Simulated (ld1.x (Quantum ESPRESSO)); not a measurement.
# An ultrasoft potential for potassium, from input to tests

Do these settings give a usable potential? It is generated, then checked for transferability, scattering, ghosts and hardness.

Program: ld1.x (Quantum ESPRESSO) 7.5. Reference atom: PBE, scalar-relativistic, spherical and spin-unpolarised. All values are calculated.

## (1) The atom and the settings

Typed settings, in words:

| Item | Value |
| --- | --- |
| element | potassium (K, Z = 19) |
| type | ultrasoft |
| frozen core | [Ne] |
| valence charge | 9 |
| reference configuration | 3s2 3p6 4s1 4p0 |
| partial waves | 3s (bound): rcut 1.85, rcutus 2.40 bohr; 4s (bound): rcut 1.85, rcutus 2.40 bohr; 3p (bound): rcut 2.00, rcutus 2.35 bohr; 4p (bound, empty): rcut 2.00, rcutus 2.35 bohr; 3d channel at 0.4 Ry: rcut 1.65, rcutus 2.05 bohr; 3d channel at 1.9 Ry: rcut 1.65, rcutus 2.05 bohr |
| local potential | all-electron potential smoothed inside 1.85 bohr (lloc = -2) |
| core correction | a·sin(br)/r model core inside 1.10 bohr |
| augmentation charge | PSQ, radius 1.90 bohr |

The nodes and maxima of the atom's own shells, from an earlier all-electron run, set the scale for the radii.

All-electron outer shells of the reference configuration (PBE, scalar-relativistic, ld1.x):

| shell | level (eV) | outermost node (bohr) | outermost maximum (bohr) |
| --- | --- | --- | --- |
| 2s | -353.41 | 0.11 | 0.32 |
| 2p | -280.12 | – | 0.26 |
| 3s | -35.34 | 0.48 | 1.08 |
| 3p | -18.81 | 0.45 | 1.15 |
| 4s | -2.32 | 1.59 | 4.18 |
| 4p | -0.80 | 1.88 | 5.71 |

## (2) The generation run

K.in reads:

```
 &input
   title='K', zed=19., rel=1, dft='PBE', iswitch=3,
   config='[Ar] 3d-2 4s1 4p0',
   nld=3, rlderiv=2.60, eminld=-5.0, emaxld=5.0, deld=0.02
 /
 &inputp
   pseudotype=3, tm=.true., lloc=-2, rcloc=1.85,
   nlcc=.true., rcore=1.10,
   which_augfun='PSQ', rmatch_augfun=1.90,
   file_pseudopw='K.UPF', file_wfcaegen='ae.wfc', file_wfcncgen='nc.wfc', file_beta='beta', file_chi='chi', file_wfcusgen='us.wfc'
 /
6
3S  1  0   2.00   0.00  1.85  2.40  0.0
4S  2  0   1.00   0.00  1.85  2.40  0.0
3P  2  1   6.00   0.00  2.00  2.35  0.0
4P  3  1   0.00   0.00  2.00  2.35  0.0
3D  3  2  -2.00   0.40  1.65  2.05  0.0
3D  3  2  -2.00   1.90  1.65  2.05  0.0
 &test
   configts(1)='3s2 3p6 4s1 4p0'
 /
```

Run with:

```console
$ ld1.x < K.in > K.out
```

Output in K.out (without the banner and most projector matrices):

```text
     Program LD1 v.7.5
     --------------------------- All-electron run ----------------------------

     K
     scalar relativistic calculation

     atomic number is 19.00
     dft =PBE   lsd =0 sic =0 latt =0  beta=0.20 tr2=1.0E-14
     Exchange-correlation= PBE
                           (   1   4   3   4   0   0   0)
     mesh =1165 r(mesh) = 100.03909 a.u. xmin = -7.00 dx = 0.01250
     1 Ry =  13.60569312 eV, c = 137.03599908

     n l     nl                  e(Ry)          e(Ha)          e(eV)
     1 0     1S 1( 2.00)      -258.8808      -129.4404     -3522.2524
     2 0     2S 1( 2.00)       -25.9748       -12.9874      -353.4056
     2 1     2P 1( 6.00)       -20.5884       -10.2942      -280.1191
     3 0     3S 1( 2.00)        -2.5976        -1.2988       -35.3428
     3 1     3P 1( 6.00)        -1.3828        -0.6914       -18.8133
     4 0     4S 1( 1.00)        -0.1704        -0.0852        -2.3190
     4 1     4P 1( 0.00)        -0.0591        -0.0296        -0.8045

     final scf error:  3.6E-15 reached in  24 iterations

     Etot =   -1204.175386 Ry,    -602.087693 Ha,  -16383.640762 eV

     Ekin =    1211.394883 Ry,     605.697441 Ha,   16481.867023 eV
     Encl =   -2865.721864 Ry,   -1432.860932 Ha,  -38990.132251 eV
     Eh   =     516.863059 Ry,     258.431529 Ha,    7032.280162 eV
     Exc  =     -66.711463 Ry,     -33.355732 Ha,    -907.655696 eV

     normalization and overlap integrals

     s(1S/1S) =  1.000000  <r> =   0.0811  <r2> =    0.0088  r(max) =   0.0533
     s(2S/2S) =  1.000000  <r> =   0.3876  <r2> =    0.1781  r(max) =   0.3184
     s(2P/2P) =  1.000000  <r> =   0.3506  <r2> =    0.1524  r(max) =   0.2640
     s(3S/3S) =  1.000000  <r> =   1.2687  <r2> =    1.8646  r(max) =   1.0839
     s(3P/3P) =  1.000000  <r> =   1.4349  <r2> =    2.4503  r(max) =   1.1538
     s(4S/4S) =  1.000000  <r> =   5.0068  <r2> =   29.0044  r(max) =   4.1810
     s(4P/4P) =  1.000000  <r> =   7.1301  <r2> =   59.2675  r(max) =   5.7148

     ------------------------ End of All-electron run ------------------------

     --------------------- Generating US pseudopotential ---------------------

      Generating local potential from pseudized AE potential:
      Matching radius rcloc =   1.8500
      Enforcing V''(0)=0 (lloc=-2)

      Local pseudo, rcloc= 1.832 Estimated cut-off energy=     9.39 Ry

      Computing core charge for nlcc:

       r > 1.11 : true rho core
       r < 1.11 : rho core = a sin(br)/r    a=   0.31  b=   2.57

      Integrated core pseudo-charge :   0.15
      Wfc-us  3S rcutus= 2.412  Estimated cut-off energy=     9.54 Ry
      Wfc-us  4S rcutus= 2.412  Estimated cut-off energy=    19.73 Ry
      Wfc-us  3P rcutus= 2.353  Estimated cut-off energy=    15.12 Ry
      Wfc-us  4P rcutus= 2.353  Estimated cut-off energy=    28.09 Ry
      Wfc-us  3D rcutus= 2.025  Estimated cut-off energy=    27.85 Ry
      Wfc-us  3D rcutus= 2.025  Estimated cut-off energy=    43.82 Ry

     Q pseudized with Bessel functions
     Expected ecutrho=     123.0025 due to l1=  2   l2=  2

     ------------------- End of pseudopotential generation -------------------

     [... the all-electron block is printed once more ...]


     Computing logarithmic derivative in   2.58398
     Computing logarithmic derivative in   2.58398
     Computing the partial wave expansion
     R is outside the sphere for l=    0 j= 0.00
     R is outside the sphere for l=    0 j= 0.00
     R is outside the sphere for l=    1 j= 0.00
     R is outside the sphere for l=    1 j= 0.00
     R is outside the sphere for l=    2 j= 0.00
     R is outside the sphere for l=    2 j= 0.00

     ---------------------- Testing the pseudopotential ----------------------

     K
     scalar relativistic calculation

     atomic number is 19.00   valence charge is  9.00
     dft =PBE   lsd =0 sic =0 latt =0  beta=0.20 tr2=1.0E-14
     mesh =1165 r(mesh) = 100.03909 xmin = -7.00 dx = 0.01250

     n l     nl             e AE (Ry)        e PS (Ry)    De AE-PS (Ry)
     1 0     3S   1( 2.00)       -2.59765       -2.59766        0.00001
     2 1     3P   1( 6.00)       -1.38276       -1.38277        0.00001
     2 0     4S   1( 1.00)       -0.17044       -0.17044        0.00000
     3 1     4P   1( 0.00)       -0.05913       -0.05913        0.00000

     eps = 5.3E-15  iter =  4

     Etot =   -1204.175386 Ry,    -602.087693 Ha,  -16383.640762 eV
     Etotps =   -57.143367 Ry,     -28.571683 Ha,    -777.475109 eV

     Ekin =      12.719680 Ry,       6.359840 Ha,     173.060065 eV
     Encl =    -106.461386 Ry,     -53.230693 Ha,   -1448.480946 eV
     Ehrt =      45.815490 Ry,      22.907745 Ha,     623.351495 eV
     Ecxc =      -8.743619 Ry,      -4.371810 Ha,    -118.963003 eV
     (Ecc =      -0.089176 Ry,      -0.044588 Ha,      -1.213295 eV)
     Epseu=      -0.473531 Ry,      -0.236766 Ha,      -6.442720 eV

     ---------------------- End of pseudopotential test ----------------------
```

Run time: 2.6 s. Hardware: 1 thread, shared host. This counts the later configuration tests of the new file too.

Partial waves on a coarse radial grid (AE all-electron, PS pseudo):

```csv
r (bohr),3s AE,3s PS
0.120,-0.0746,0.1544
0.240,-0.4886,0.3033
0.360,-0.3642,0.4414
0.480,-0.0029,0.5642
0.600,0.3707,0.6677
0.720,0.6636,0.7492
0.840,0.8557,0.8070
0.960,0.9557,0.8407
1.080,0.9834,0.8510
1.200,0.9603,0.8396
1.320,0.9045,0.8093
1.440,0.8303,0.7634
1.560,0.7478,0.7059
1.680,0.6638,0.6408
1.800,0.5826,0.5719
1.920,0.5067,0.5030
2.040,0.4377,0.4369
2.160,0.3758,0.3758
2.280,0.3212,0.3213
2.400,0.2735,0.2735
2.520,0.2321,0.2321
2.640,0.1964,0.1964
2.760,0.1659,0.1659
2.880,0.1398,0.1398
3.000,0.1176,0.1176
3.120,0.0987,0.0987
```

## (3) Configuration tests

K.test.in reads:

```
 &input
   title='K', zed=19., rel=1, dft='PBE', iswitch=2,
   config='[Ar] 3d-2 4s1 4p0'
 /
 &test
   file_pseudo='K.UPF', nconf=6,
   configts(1)='3s2 3p6 4s1 4p0',
   configts(2)='3s2 3p6 4s0 4p0',
   configts(3)='3s2 3p6 4s0.5 4p0',
   configts(4)='3s2 3p6 4s0 4p1',
   configts(5)='3s2 3p5 4s1 4p0',
   configts(6)='3s1 3p6 4s1 4p0'
 /
```

Run with:

```console
$ ld1.x < K.test.in > K.test.out
```

K.test.out, the pseudopotential blocks, each with the warnings that came before it:

```text
     ---------------------- Testing the pseudopotential ----------------------

     K
     scalar relativistic calculation

     atomic number is 19.00   valence charge is  9.00
     dft =PBE   lsd =0 sic =0 latt =0  beta=0.20 tr2=1.0E-14
     mesh =1165 r(mesh) = 100.03909 xmin = -7.00 dx = 0.01250

     n l     nl             e AE (Ry)        e PS (Ry)    De AE-PS (Ry)
     1 0     3S   1( 2.00)       -2.59765       -2.59766        0.00001
     2 1     3P   1( 6.00)       -1.38276       -1.38277        0.00001
     2 0     4S   1( 1.00)       -0.17044       -0.17044        0.00000
     3 1     4P   1( 0.00)       -0.05913       -0.05913        0.00000

     eps = 5.3E-15  iter =  4

     Etot =   -1204.175386 Ry,    -602.087693 Ha,  -16383.640768 eV
     Etotps =   -57.143367 Ry,     -28.571683 Ha,    -777.475109 eV

     Ekin =      12.719680 Ry,       6.359840 Ha,     173.060065 eV
     Encl =    -106.461386 Ry,     -53.230693 Ha,   -1448.480946 eV
     Ehrt =      45.815490 Ry,      22.907745 Ha,     623.351495 eV
     Ecxc =      -8.743619 Ry,      -4.371810 Ha,    -118.963003 eV
     (Ecc =      -0.089176 Ry,      -0.044588 Ha,      -1.213295 eV)
     Epseu=      -0.473531 Ry,      -0.236766 Ha,      -6.442720 eV

     ---------------------- End of pseudopotential test ----------------------

     ---------------------- Testing the pseudopotential ----------------------

     K
     [...]
     n l     nl             e AE (Ry)        e PS (Ry)    De AE-PS (Ry)
     1 0     3S   1( 2.00)       -3.04669       -3.04700        0.00032
     2 1     3P   1( 6.00)       -1.82895       -1.82904        0.00009
     2 0     4S   1( 0.00)       -0.45678       -0.46030        0.00351
     3 1     4P   1( 0.00)       -0.27572       -0.27529       -0.00043

     eps = 4.9E-17  iter =  7

     Etot =   -1203.858303 Ry,    -601.929152 Ha,  -16379.326636 eV
     Etotps =   -56.826264 Ry,     -28.413132 Ha,    -773.160705 eV
     dEtot_ae =       0.317083 Ry
     dEtot_ps =       0.317103 Ry,   Delta E=      -0.000020 Ry

     [...]
     ---------------------- End of pseudopotential test ----------------------

     ---------------------- Testing the pseudopotential ----------------------

     K
     [...]
     n l     nl             e AE (Ry)        e PS (Ry)    De AE-PS (Ry)
     1 0     3S   1( 2.00)       -2.80496       -2.80023       -0.00473
     2 1     3P   1( 6.00)       -1.58916       -1.58482       -0.00434
     2 0     4S   1( 0.50)       -0.31483       -0.31419       -0.00065
     3 1     4P   1( 0.00)       -0.17550       -0.17476       -0.00074

     eps = 4.8E-15  iter =  9

     Etot =   -1204.054743 Ry,    -602.027371 Ha,  -16381.999332 eV
     Etotps =   -57.022972 Ry,     -28.511486 Ha,    -775.837059 eV
     dEtot_ae =       0.120643 Ry
     dEtot_ps =       0.120394 Ry,   Delta E=       0.000249 Ry

     [...]
     ---------------------- End of pseudopotential test ----------------------

     ---------------------- Testing the pseudopotential ----------------------

     K
     [...]
     n l     nl             e AE (Ry)        e PS (Ry)    De AE-PS (Ry)
     1 0     3S   1( 2.00)       -2.70644       -2.71396        0.00751  !
     2 1     3P   1( 6.00)       -1.48995       -1.49521        0.00527  !
     2 0     4S   1( 0.00)       -0.21941       -0.22107        0.00166
     3 1     4P   1( 1.00)       -0.10196       -0.10183       -0.00014

     eps = 9.3E-15  iter = 11

     Etot =   -1204.061261 Ry,    -602.030630 Ha,  -16382.088016 eV
     Etotps =   -57.028713 Ry,     -28.514357 Ha,    -775.915174 eV
     dEtot_ae =       0.114125 Ry
     dEtot_ps =       0.114653 Ry,   Delta E=      -0.000528 Ry

     [...]
     ---------------------- End of pseudopotential test ----------------------

     Warning: n=1, l=0 expected 0 nodes, found 1
     ---------------------- Testing the pseudopotential ----------------------

     K
     [...]
     n l     nl             e AE (Ry)        e PS (Ry)    De AE-PS (Ry)
     1 0     3S   1( 2.00)       -3.56091       -3.50720       -0.05371  !
     2 1     3P   1( 5.00)       -2.30865       -2.25569       -0.05295  !
     2 0     4S   1( 1.00)       -0.63218       -0.64006        0.00787  !
     3 1     4P   1( 0.00)       -0.42433       -0.39383       -0.03050  !

     eps = 2.7E-15  iter = 11

     Etot =   -1202.343087 Ry,    -601.171544 Ha,  -16358.711076 eV
     Etotps =   -55.336985 Ry,     -27.668492 Ha,    -752.898036 eV
     dEtot_ae =       1.832299 Ry
     dEtot_ps =       1.806382 Ry,   Delta E=       0.025917 Ry

     [...]
     ---------------------- End of pseudopotential test ----------------------

     ---------------------- Testing the pseudopotential ----------------------

     K
     [...]
     n l     nl             e AE (Ry)        e PS (Ry)    De AE-PS (Ry)
     1 0     3S   1( 1.00)       -3.60095       -3.55448       -0.04647  !
     2 1     3P   1( 6.00)       -2.34480       -2.29446       -0.05034  !
     2 0     4S   1( 1.00)       -0.63555       -0.64815        0.01260  !
     3 1     4P   1( 0.00)       -0.42586       -0.38572       -0.04014  !

     eps = 5.5E-15  iter = 12

     Etot =   -1201.088869 Ry,    -600.544435 Ha,  -16341.646568 eV
     Etotps =   -54.081270 Ry,     -27.040635 Ha,    -735.813157 eV
     dEtot_ae =       3.086517 Ry
     dEtot_ps =       3.062097 Ry,   Delta E=       0.024420 Ry

     [...]
     ---------------------- End of pseudopotential test ----------------------
```

Energies count from the reference configuration 3s2 3p6 4s1 4p0; the error is all-electron less pseudo. A star marks tests that logged a warning.

```csv
valence configuration,charge,ΔE all-electron (eV),error AE − PS (meV)
3s2 3p6 4s0 4p0,+1,4.314,-0.3
3s2 3p6 4s0.5 4p0,+0.5,1.641,+3.4
3s2 3p6 4s0 4p1,0,1.553,-7.2
3s2 3p5 4s1 4p0 *,+1,24.930,+353
3s1 3p6 4s1 4p0,+1,41.994,+332
```

## (4) Scattering by logarithmic derivatives

Taken from the files of the generation run. The phase is arctan(r·u′/u) with u = r·R, unwrapped, with energies in Ry. A pole is an energy at which the radial function vanishes at the test radius. The pseudo phase is shifted by a multiple of π to meet the all-electron one at the reference energy. Levels narrower than the energy grid can be missing from the poles. Left out: s, where the overlap operator is not positive , so their phases aren't trusted. The last column is the largest difference on the grid between −1 and +1 Ry.

```tsv
channel	radius (bohr)	reference (Ry)	poles AE	poles PS	window around the reference with phases within 0.05 rad (Ry)	largest difference near zero (rad)
p	2.58	-0.06	-1.12, 4.92	-1.12, 4.55	the whole range	0.004
d	2.58	0.40	0.92	0.92	the whole range	0.000
```

Phases (rad) along the scan:

```
E (Ry)    p AE    p PS    d AE    d PS
 -5.00   1.385   1.385   1.400   1.400
 -4.48   1.372   1.371   1.391   1.391
 -3.96   1.355   1.355   1.379   1.379
 -3.44   1.333   1.332   1.366   1.366
 -2.92   1.298   1.298   1.349   1.349
 -2.40   1.235   1.234   1.326   1.326
 -1.88   1.027   1.026   1.295   1.295
 -1.36  -1.262  -1.262   1.247   1.247
 -0.84  -1.693  -1.693   1.158   1.159
 -0.32  -1.808  -1.808   0.920   0.920
  0.20  -1.914  -1.914  -0.453  -0.453
  0.72  -2.078  -2.079  -1.465  -1.465
  1.24  -2.450  -2.461  -1.686  -1.686
  1.76  -3.390  -3.438  -1.839  -1.839
  2.28  -4.146  -4.182  -2.070  -2.070
  2.80  -4.421  -4.447  -2.736  -2.734
  3.32  -4.546  -4.569  -3.947  -3.942
  3.84  -4.620  -4.643  -4.377  -4.373
  4.36  -4.670  -4.696  -4.534  -4.530
  4.88  -4.709  -4.739  -4.617  -4.613
```

## (5) Plane-wave convergence, by spherical Bessel functions

A separate test, outside the generator: the pseudo-atom's Hamiltonian at the reference potential is diagonalised in spherical Bessel functions j_l(qr) that vanish at 20 bohr, with q² up to the cutoff.

No cutoffs are read. The overlap operator is not positive in s (lowest eigenvalue -8.427), so the test is not defined there. The ghost test is not conclusive.

## (6) Summary of results

| quantity | value |
| --- | --- |
| cutoffs | not determined |
| bound ghosts | not determined |
| largest test error (AE − PS) | +353 meV, for 3s2 3p5 4s1 4p0 (this test logged a warning) |
| largest phase difference near zero energy, channels read | 0.004 rad |
| lowest eigenvalue of the overlap (Bessel basis) | -8.427 (s) |
| density cutoff estimated by the generator | 123 Ry |

**Reading.** The overlap operator is not positive definite in s, so a plane-wave run would break down once the basis is large enough. The worst unpolarised test, 3s2 3p5 4s1 4p0, is off by 353 meV on 24.9 eV; by total energies transferability rates as poor. No cutoffs are read. Ghosts could not be judged. Near zero energy the phases of the channels with partial waves that could be evaluated agree within 0.004 rad. All of this concerns the isolated atom, not yet a solid.
